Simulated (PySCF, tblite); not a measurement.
# C₃H₉GaGeO₂: geometry, infrared bands and NMR shifts

What infrared bands and NMR shifts should C₃H₉GaGeO₂ (`C=[C]([O][GeH3])[GaH][O]C`) show?

Programs: tblite 0.8.0 and PySCF 2.14.0, with density-fitted response routines of our own. Each step states its level of theory. These are calculated values for one molecule in the gas phase, unless marked as measured. Atoms count from 0, in the outputs and in this text.

## Step 1: The molecule as given

16 atoms, charge 0, multiplicity 1; geometry from: force field or distance geometry start.

Bonds of the start (Å): C0–C1 1.32, C1–O2 1.36, O2–Ge3 1.84, C1–Ga4 2.16, Ga4–O5 2.04, O5–C6 1.40, C0–H7 1.07, C0–H8 1.09, Ge3–H9 1.54, Ge3–H10 1.56, Ge3–H11 1.57, Ga4–H12 1.52, C6–H13 1.11, C6–H14 1.12, C6–H15 1.12.

## Step 2: Relaxing the molecule with GFN2-xTB

What the job is given:

```
{"job": {"kind": "relax", "xc": "GFN2-xTB", "basis": "xTB"}, "charge": 0, "multiplicity": 1}
C     -0.120600    -1.558300     0.307400
C     -0.536800    -0.307600     0.328700
O     -1.679200     0.138100     0.917400
Ge    -3.167300     0.222600    -0.163200
Ga     0.568500     1.340300    -0.529500
O      2.137700     0.939000     0.714200
C      3.057400     0.154900     0.012200
H     -0.668600    -2.366200     0.745500
H      0.823300    -1.763300    -0.188400
H     -3.883400     1.556500     0.134500
H     -2.755100     0.085800    -1.658400
H     -4.085000    -0.964900     0.302100
H      0.324500     2.752200    -0.035200
H      4.098700     0.505100     0.190100
H      2.867300     0.189100    -1.086900
H      3.011000    -0.914400     0.357000
```

Started as:

```
OMP_NUM_THREADS=1 python probes_run.py task.json out
```

One launch serves the whole session: the jobs run in the order shown.

What it wrote:

```text
step      E/eV     max force
  0    -603.90895    3.023
  1    -604.14845    2.641
  2    -604.63638    1.558
  3    -604.72949    1.414
  4    -604.89689    1.372
  5    -604.98576    1.391
  6    -605.07064    0.724
  7    -605.10849    0.468
  8    -605.13475    0.486
  9    -605.16187    0.576
 10    -605.19476    0.388
 11    -605.21971    0.419
 12    -605.25133    0.571
 13    -605.29348    0.764
 14    -605.33705    0.621
 15    -605.37214    0.469
 16    -605.39455    0.302
 17    -605.40964    0.387
 18    -605.43034    0.443
 19    -605.45393    0.430
 20    -605.47337    0.329
 21    -605.48830    0.316
 22    -605.50251    0.328
 23    -605.51723    0.453
 24    -605.53218    0.396
 25    -605.54298    0.218
 26    -605.54825    0.258
 27    -605.55495    0.289
 28    -605.56171    0.262
 29    -605.57372    0.187
 30    -605.57919    0.208
 31    -605.58568    0.203
 32    -605.59154    0.184
 33    -605.59976    0.267
 34    -605.60763    0.284
 35    -605.61616    0.237
 36    -605.62419    0.215
 37    -605.63226    0.204
 38    -605.64089    0.287
 39    -605.65325    0.328
 40    -605.66985    0.440
 41    -605.69040    0.399
 42    -605.71046    0.413
 43    -605.72595    0.339
 44    -605.73448    0.309
 45    -605.74635    0.250
 46    -605.75677    0.201
 47    -605.76741    0.216
 48    -605.77524    0.193
 49    -605.78242    0.196
 50    -605.78966    0.173
 51    -605.79625    0.253
 52    -605.80137    0.239
 53    -605.80437    0.131
 54    -605.80576    0.086
 55    -605.80668    0.086
 56    -605.80795    0.133
 57    -605.81006    0.171
 58    -605.81242    0.145
 59    -605.81445    0.084
 60    -605.81593    0.105
 61    -605.81738    0.129
 62    -605.81933    0.141
 63    -605.82171    0.131
 64    -605.82406    0.112
 65    -605.82620    0.115
 66    -605.82849    0.130
 67    -605.83163    0.132
 68    -605.83568    0.117
 69    -605.83965    0.121
 70    -605.84256    0.103
 71    -605.84454    0.096
 72    -605.84615    0.103
 73    -605.84812    0.093
 74    -605.85068    0.089
 75    -605.85347    0.104
 76    -605.85545    0.096
 77    -605.85754    0.100
 78    -605.85912    0.100
 79    -605.86046    0.098
 80    -605.86170    0.074
 81    -605.86344    0.074
 82    -605.86508    0.088
 83    -605.86657    0.110
 84    -605.86795    0.102
 85    -605.86976    0.088
 86    -605.87232    0.126
 87    -605.87564    0.154
 88    -605.87866    0.132
 89    -605.88100    0.086
 90    -605.88276    0.106
 91    -605.88431    0.102
 92    -605.88567    0.078
 93    -605.88682    0.074
 94    -605.88777    0.071
 95    -605.88886    0.091
 96    -605.89003    0.090
 97    -605.89116    0.075
 98    -605.89209    0.064
 99    -605.89281    0.077
100    -605.89342    0.082
101    -605.89391    0.051
102    -605.89430    0.038
103    -605.89457    0.035
104    -605.89481    0.045
105    -605.89518    0.052
106    -605.89576    0.059
107    -605.89651    0.062
108    -605.89721    0.055
109    -605.89773    0.052
110    -605.89825    0.050
111    -605.89897    0.076
112    -605.89988    0.075
113    -605.90064    0.057
114    -605.90105    0.042
115    -605.90124    0.036
116    -605.90138    0.028
117    -605.90155    0.026
118    -605.90166    0.027
119    -605.90175    0.024
120    -605.90184    0.026
121    -605.90197    0.034
122    -605.90216    0.042
123    -605.90242    0.054
124    -605.90280    0.057
125    -605.90333    0.064
126    -605.90394    0.062
127    -605.90444    0.046
128    -605.90478    0.052
129    -605.90505    0.049
130    -605.90538    0.042
131    -605.90578    0.043
132    -605.90617    0.039
133    -605.90645    0.044
134    -605.90662    0.035
135    -605.90674    0.030
136    -605.90684    0.024
137    -605.90691    0.018
138    -605.90695    0.015
139    -605.90699    0.016
140    -605.90704    0.020
141    -605.90709    0.017
142    -605.90713    0.015
143    -605.90716    0.016
144    -605.90719    0.015
145    -605.90724    0.020
146    -605.90730    0.023
147    -605.90737    0.024
148    -605.90743    0.017
149    -605.90748    0.013
150    -605.90750    0.010
```

Relaxation path: (not every step is listed)

```csv
step,energy from step 0 (eV),largest force (eV/Å)
0,0.0000,3.0232
1,-0.2395,2.6409
2,-0.7274,1.5583
3,-0.8205,1.4137
4,-0.9879,1.3722
5,-1.0768,1.3910
6,-1.1617,0.7244
7,-1.1995,0.4676
8,-1.2258,0.4864
21,-1.5793,0.3165
34,-1.6987,0.2838
47,-1.8585,0.2161
60,-1.9070,0.1055
73,-1.9392,0.0927
86,-1.9634,0.1257
99,-1.9839,0.0773
112,-1.9909,0.0750
125,-1.9944,0.0640
138,-1.9980,0.0153
145,-1.9983,0.0197
146,-1.9983,0.0232
147,-1.9984,0.0239
148,-1.9985,0.0171
149,-1.9985,0.0133
150,-1.9986,0.0099
```

Distances of close pairs at the start and the end, largest changes first:

```csv
bond,before (Å),after (Å),change (Å)
Ga4–O5,2.042,1.708,-0.334
C1–Ga4,2.162,2.009,-0.153
Ge3–H11,1.571,1.500,-0.071
O2–Ge3,1.841,1.781,-0.060
Ge3–H10,1.557,1.500,-0.057
Ge3–H9,1.543,1.488,-0.055
Ga4–H12,1.516,1.559,+0.043
C6–H15,1.124,1.092,-0.032
```

The final coordinates are the input of the step that follows.

## Step 3: Harmonic vibrations with GFN2-xTB

What the job is given:

```
{"job": {"kind": "ir", "xc": "GFN2-xTB", "basis": "xTB"}, "charge": 0, "multiplicity": 1}
C     -0.876965    -1.704326    -0.066317
C     -0.733377    -0.395336     0.028399
O     -1.716633     0.546666     0.077625
Ge    -3.461420     0.199773    -0.003048
Ga     0.796499     0.901757     0.138821
O      2.478530     0.610738     0.080092
C      3.875757     0.424991     0.034199
H     -1.853538    -2.177535    -0.117853
H     -0.007201    -2.341338    -0.093479
H     -4.006913     1.581191     0.080836
H     -3.746699    -0.483937    -1.307399
H     -3.831128    -0.666264     1.165195
H      0.340532     2.386762     0.267612
H      4.385389     1.335284     0.356988
H      4.184478     0.187601    -0.986635
H      4.165090    -0.397082     0.692600
```

What it wrote:

```text
mode    cm-1     km/mol
  1      28.9      0.11
  2      32.6      0.03
  3      48.2      2.12
  4      77.1     14.66
  5      93.5      3.69
  6     118.6      1.10
  7     154.9      1.40
  8     163.9     13.85
  9     165.1      1.69
 10     264.3      5.70
 11     274.3     21.78
 12     371.2     51.27
 13     446.4     56.08
 14     477.0    185.92
 15     521.5     46.43
 16     556.8     38.68
 17     561.0     88.56
 18     645.1     65.39
 19     698.5      1.42
 20     721.7    306.35
 21     792.2     87.90
 22     814.2    133.86
 23     825.9     99.09
 24     956.1     88.86
 25    1072.1    228.19
 26    1113.4    196.03
 27    1132.6      1.07
 28    1133.3      0.37
 29    1357.6      9.82
 30    1410.2      0.72
 31    1480.2      1.03
 32    1481.7      2.41
 33    1626.9    416.12
 34    1672.3     99.38
 35    1950.6     65.01
 36    2017.6    466.85
 37    2106.3    315.97
 38    2948.0     40.86
 39    2951.7     38.94
 40    2961.9     53.09
 41    2973.6     83.19
 42    3089.7     12.30
```

Which atoms move in the most intense modes:

```csv
cm⁻¹,km/mol,atoms
477,185.9,"O2 57 %, Ge3 17 %"
722,306.4,"H9 37 %, H10 29 %, H11 29 %"
814,133.9,"H11 48 %, H10 47 %"
1072,228.2,"C1 45 %, O2 17 %, H7 16 %, C0 10 %"
1113,196.0,"O5 55 %, C6 40 %"
1627,416.1,H12 97 %
2018,466.9,"H10 51 %, H11 47 %"
2106,316.0,H9 90 %
```

## Step 4: NMR shieldings: PBE0/pcSseg-1

Same as in step 3 but for these lines:

```diff
@@ -1,2 +1,2 @@
-{"job": {"kind": "ir", "xc": "GFN2-xTB", "basis": "xTB"}, "charge": 0, "multiplicity": 1}
+{"job": {"kind": "nmr", "xc": "PBE0", "basis": "pcSseg-1"}, "charge": 0, "multiplicity": 1}
 C     -0.876965    -1.704326    -0.066317
```

Method: GIAO PBE0/pcSseg-1 NMR shielding, non-relativistic, gas phase.

What it wrote:

```text
coarse grid: 62984 points
cycle   1  E = -4270.4600447895  dE = -3.942e-01  |g| = 1.585e+00  |ddm| = 3.886e+00
cycle   2  E = -4269.8420280456  dE =  6.180e-01  |g| = 2.386e+00  |ddm| = 2.267e+00
cycle   3  E = -4270.6875800648  dE = -8.456e-01  |g| = 4.770e-01  |ddm| = 1.761e+00
cycle   4  E = -4270.7270068153  dE = -3.943e-02  |g| = 1.090e-01  |ddm| = 3.346e-01
cycle   5  E = -4270.7284139992  dE = -1.407e-03  |g| = 2.737e-02  |ddm| = 8.966e-02
cycle   6  E = -4270.7285388321  dE = -1.248e-04  |g| = 1.220e-02  |ddm| = 2.806e-02
cycle   7  E = -4270.7285651670  dE = -2.633e-05  |g| = 4.376e-03  |ddm| = 1.062e-02
cycle   8  E = -4270.7285688711  dE = -3.704e-06  |g| = 1.084e-03  |ddm| = 3.573e-03
final grid: 130720 points
cycle   9  E = -4270.7285699290  dE =  4.066e-07  |g| = 1.861e-03  |ddm| = 2.324e-03
cycle  10  E = -4270.7285680650  dE =  1.864e-06  |g| = 3.582e-03  |ddm| = 3.732e-03
cycle  11  E = -4270.7285705634  dE = -2.498e-06  |g| = 2.932e-04  |ddm| = 2.517e-03
cycle  12  E = -4270.7285705753  dE = -1.190e-08  |g| = 2.568e-05  |ddm| = 1.832e-04
cycle  13  E = -4270.7285705754  dE = -1.655e-10  |g| = 9.379e-06  |ddm| = 2.764e-05
converged SCF energy = -4270.7285705754

GIAO shielding tensors (ppm)
atom      isotropic    diamagn.    paramagn.     s11        s22        s33       span
  0 C       90.677     258.648    -167.971     -4.015    120.374    155.671    159.686
  1 C        8.607     260.045    -251.438    -92.139     16.175    101.786    193.925
  2 O      206.396     407.763    -201.367    108.642    203.362    307.184    198.542
  3 Ge    1435.362    2756.223   -1320.862   1328.446   1351.989   1625.649    297.203
  4 Ga    1464.134    2642.382   -1178.248   1329.830   1408.305   1654.269    324.439
  5 O      263.689     406.165    -142.476    154.102    233.305    403.661    249.559
  6 C      125.547     237.549    -112.002     94.167     99.146    183.329     89.162
  7 H       26.986      32.232      -5.246     24.447     24.775     31.737      7.290
  8 H       27.055      33.144      -6.090     24.399     26.293     30.472      6.072
  9 H       27.123      28.799      -1.677     20.098     23.125     38.145     18.047
 10 H       26.788      28.771      -1.982     20.449     22.503     37.413     16.964
 11 H       26.768      28.660      -1.892     20.424     22.455     37.424     17.000
 12 H       26.185      29.812      -3.627     19.524     22.323     36.707     17.183
 13 H       27.049      26.348       0.701     22.707     24.801     33.639     10.931
 14 H       27.225      27.620      -0.395     22.833     24.820     34.022     11.189
 15 H       27.180      27.946      -0.765     22.708     24.900     33.933     11.225
```

Wall time 99 s (1 thread of Arm Neoverse N1, shared host); peak memory 0.93 GiB.

The references, computed at this level on geometries of the same kind, shield at (ppm): 1H TMS 31.72, 13C TMS 186.9, 17O H2O 336.1, 73Ge GeMe4 1331. Their shielding less the atom's gives the shift. The references are single molecules in the gas phase, so shifts against H2O, NH3, PH3, H3PO4 or CFCl3 are not on the usual liquid scales and can be off by tens of ppm. Atoms listed in one row are averaged.

```csv
atoms,environment,σ (ppm),δ (ppm)
C1,alkene carbon bearing oxygen,8.6,178.3
C0,β carbon of an enol-ether or enamine type C=C,90.7,96.2
C6,methyl carbon bonded to O,125.5,61.4
H12,"hydrogen on a Ga bonded to C, O",26.18,5.53
"H9, H10, H11",hydrogen on a germanium bonded to O,26.89,4.82
H7,hydrogen on a β carbon of an enol-ether or enamine type C=C,26.99,4.73
H8,hydrogen on a β carbon of an enol-ether or enamine type C=C,27.05,4.66
"H13, H14, H15",hydrogen on a methyl carbon bonded to O,27.15,4.57
O2,"oxygen bonded to C, Ge",206.4,129.7
O5,"oxygen bonded to C, Ga",263.7,72.4
Ge3,"germanium bonded to O, 3 H",1435,-104
Ga4,"Ga bonded to C, O, H",1464,–
```

Charges from the same density, by scheme (e):

```csv
atoms,Mulliken,IAO,Hirshfeld,ESP fit
C0,-0.19,-0.40,-0.16,-0.59
C1,-0.18,-0.06,-0.06,0.02
O2,-0.71,-0.54,-0.21,-0.32
Ge3,0.50,0.71,0.40,0.40
Ga4,0.95,0.80,0.48,0.77
O5,-0.79,-0.61,-0.30,-0.44
C6,0.05,-0.18,-0.04,-0.20
```

Mayer bond orders: C0–C1 1.84, C1–O2 0.90, O2–Ge3 0.73, C1–Ga4 0.74, Ga4–O5 0.85, O5–C6 0.89.

Orbitals, density, ELF and potential are computed afterwards from the orbital file.

Frontier orbitals at PBE0/pcSseg-1, with the share of their density that lies nearest to each atom:

```csv
orbital,energy (eV),lies on
HOMO,-6.80,C0 38 %; O2 24 %; C1 22 %
LUMO,-0.79,"Ga4 45 %; H12 12 %; C0, C1 about 11 % each"
```

ELF in a plane through or near 12 of the atoms.

Ten even steps from ' ' (0.00) to '@' (1.00):
```
                                                        
                                                        
                      ..====                            
                    ==@@@@@@@@--      ..**##--          
                    **@@@@@@@@--      ##@@@@@@++        
        ..::        --@@@@@@%%        ##@@@@@@@@..      
      ::@@@@::  ..  ..**%%@@==  ==--  ++@@@@@@@@..      
      %%@@@@##  ****::::==....::%%%%==..::==##--        
      %%@@@@%%==####++**++--::::++==%%--++==::..        
      ::##%%..++++==##::==..%%++%%####--**--::..        
        ..==::--**%%**..--%%**%%==::....::----..        
        ::**%%++::**==  ::==++==##..  ..----..          
        ::++**--            ====--####                  
          ..::          --%%@@==--@@@@##                
                        %%@@@@@@**@@@@@@                
                        %%@@@@%%..**@@++                
                        ::##%%==    ..                  
                                                        
                                                        
                                                        
```
The map spans 14.2 Å across and 9.9 Å up, centred on the molecule. Atoms in the plane (x, y in Å): C0 (1.0, -1.6), C1 (0.8, -0.3), O2 (1.7, 0.7), Ge3 (3.4, 0.6), Ga4 (-0.9, 0.8), O5 (-2.5, 0.4), C6 (-3.9, 0.0), H7 (2.1, -2.0), H8 (0.2, -2.3), H9 (3.8, 2.0), H12 (-0.6, 2.3), H13 (-4.5, 0.9).

On the surface of density 0.002 e/bohr³ the electrostatic potential runs from -1.01 V near O2 to 1.80 V near Ga4.

## Step 5: What came out

| quantity | value |
| --- | --- |
| strongest single infrared mode (GFN2-xTB) | 2018 cm⁻¹, 467 km/mol |
| zero-point energy (GFN2-xTB) | 63.3 kcal/mol |
| 13C shifts against TMS (PBE0/pcSseg-1) | 178.3, 96.2, 61.4 ppm |
| 1H shifts against TMS (PBE0/pcSseg-1, means over atoms taken as alike) | 5.53, 4.82, 4.73, 4.66, 4.57 ppm |
| 17O shifts against H2O (PBE0/pcSseg-1) | 129.7, 72.4 ppm |
| 73Ge shifts against GeMe4 (PBE0/pcSseg-1) | -104 ppm |
| shieldings of Ga (PBE0/pcSseg-1) | Ga4 1464.1 ppm |
| surface potential, least and greatest | -1.01 V and 1.80 V |

The optimisation took 150 steps and gained 1.999 eV; among the close pairs (by a distance rule), Ga4–O5 changed most, from 2.042 to 1.708 Å. All 42 modes are real, so the xTB geometry is a minimum. The strongest single mode, at 2018 cm⁻¹, moves mainly H10 and H11. Unscaled tight-binding wavenumbers are off by several per cent, some by more. Its intensities can rank the bands wrongly. C1 (alkene carbon bearing oxygen) lies farthest downfield among carbon, at 178.3 ppm; an sp2 carbon further deshielded by the attached heteroatom. At PBE0/pcSseg-1: The widest tensor belongs to Ga4: span 324 ppm, with a paramagnetic part of -1178 ppm. At PBE0/pcSseg-1, counted by nearest atom on the grid, the HOMO lies on C0 38 %; O2 24 %, the LUMO on Ga4 45 %; H12 12 %. Spin-orbit coupling is left out, which matters for shieldings and couplings at and beside the heavy atoms.
